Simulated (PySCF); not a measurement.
**C2H3NSi (SMILES N#C[C][SiH3]) at UBP86/6-31G(d) (spherical functions)**

Aim: the vertical ionisation energy of C2H3NSi at UBP86/6-31G* (spherical functions), from 2 runs. The job is set up through a Python script.

Program for the calculation: PySCF 2.14.0.

**1. The molecule**

C2H3NSi has 7 atoms, charge 0, and is taken as a triplet. As SMILES, `N#C[C][SiH3]`. Geometry: relaxed at GFN2-xTB.

Bond lengths: N1–C2 1.188 Å, C2–C3 1.292 Å, C3–Si4 1.827 Å, Si4–H5 1.465 Å, Si4–H6 1.465 Å, Si4–H7 1.465 Å. Angles: N1–C2–C3 179.8°, C2–C3–Si4 179.5°, C3–Si4–H5 107.6°, C3–Si4–H6 107.6°, C3–Si4–H7 107.5°, H5–Si4–H6 111.3°, H5–Si4–H7 111.3°, H6–Si4–H7 111.3°.

**2. A single-point energy at UBP86/6-31G(d) (spherical functions)**

input.py

```python
from pyscf import gto, dft

mol = gto.M(
    atom=[
    ('N', (1.767780, -2.046510, 1.663930)),
    ('C', (1.105540, -1.279570, 1.043060)),
    ('C', (0.389550, -0.442360, 0.367860)),
    ('Si', (-0.630420, 0.729400, -0.593680)),
    ('H', (0.271350, 1.723710, -1.179810)),
    ('H', (-1.580440, 1.353400, 0.330650)),
    ('H', (-1.323360, -0.038070, -1.632000)),
],
    spin=2,
    max_memory=1860,
    basis='6-31g*',
    charge=0,
    verbose=3,
)

mf = dft.UKS(mol)
mf.xc = 'bp86'
mf.grids.level = 2
mf.conv_tol = 1e-10
mf.kernel()
if not mf.converged:
    mf = mf.newton().run(mf.mo_coeff, mf.mo_occ)

etot = mf.e_tot
print('Final energy', etot)
```

On the command line:

```sh
OMP_NUM_THREADS=1 python input.py
```

The program printed:

```text
WARN: HOMO -0.239629522330564 >= LUMO -0.239656256171715

converged SCF energy = -422.133836985569  <S^2> = 2.023495  2S+1 = 3.0156226
Final energy -422.1338369855695
```

It took 6.6 s on 1 thread of Arm Neoverse V1, shared host; peak memory 0.3 GiB.

**3. The doublet cation**

job.py

```python
from pyscf import gto, dft

mol = gto.Mole()
mol.atom = '''
N      3.340620    -3.867343     3.144372
C      2.089168    -2.418037     1.971098
C      0.736143    -0.835939     0.695155
Si    -1.191321     1.378366    -1.121893
H      0.512777     3.257340    -2.229518
H     -2.986599     2.557555     0.624838
H     -2.500788    -0.071942    -3.084033
'''
mol.unit = 'bohr'
mol.max_memory = 1860
mol.verbose = 3
mol.charge = 1
mol.spin = 1
mol.basis = '6-31g*'
mol.build()

ks = dft.UKS(mol)
ks.xc = 'bp86'
ks.conv_tol = 1e-10
ks.grids.level = 2
ks.kernel()
if not ks.converged:
    ks = ks.newton().run(ks.mo_coeff, ks.mo_occ)

etot = ks.e_tot
print('E = %.10f Eh' % etot)
```

On the command line:

```sh
OMP_NUM_THREADS=1 python job.py
```

The program printed:

```text
converged SCF energy = -421.780850598292  <S^2> = 0.76067483  2S+1 = 2.0106465
E = -421.7808505983 Eh
```

Wall time 13 s (1 thread of Arm Neoverse V1, shared host); peak memory 0.3 GiB.

**4. Results**

Level: UBP86/6-31G* (spherical functions).

| quantity | value |
| --- | --- |
| triplet C2H3NSi: total energy | -422.13384 Eh |
| triplet C2H3NSi: dipole moment | 3.48 D |
| triplet C2H3NSi: HOMO energy (highest over α and β) | -6.21 eV |
| triplet C2H3NSi: LUMO energy (lowest over α and β) | -4.45 eV |
| triplet C2H3NSi: ⟨S²⟩ | 2.023 |
| doublet cation: total energy | -421.78085 Eh |
| doublet cation: HOMO energy (highest over α and β) | -13.11 eV |
| doublet cation: LUMO energy (lowest over α and β) | -12.88 eV |
| doublet cation: ⟨S²⟩ | 0.761 |
| vertical ionisation energy (to the doublet cation) | 9.605 eV |

**Reading.** The vertical ionisation energy comes to 9.61 eV (222 kcal/mol).
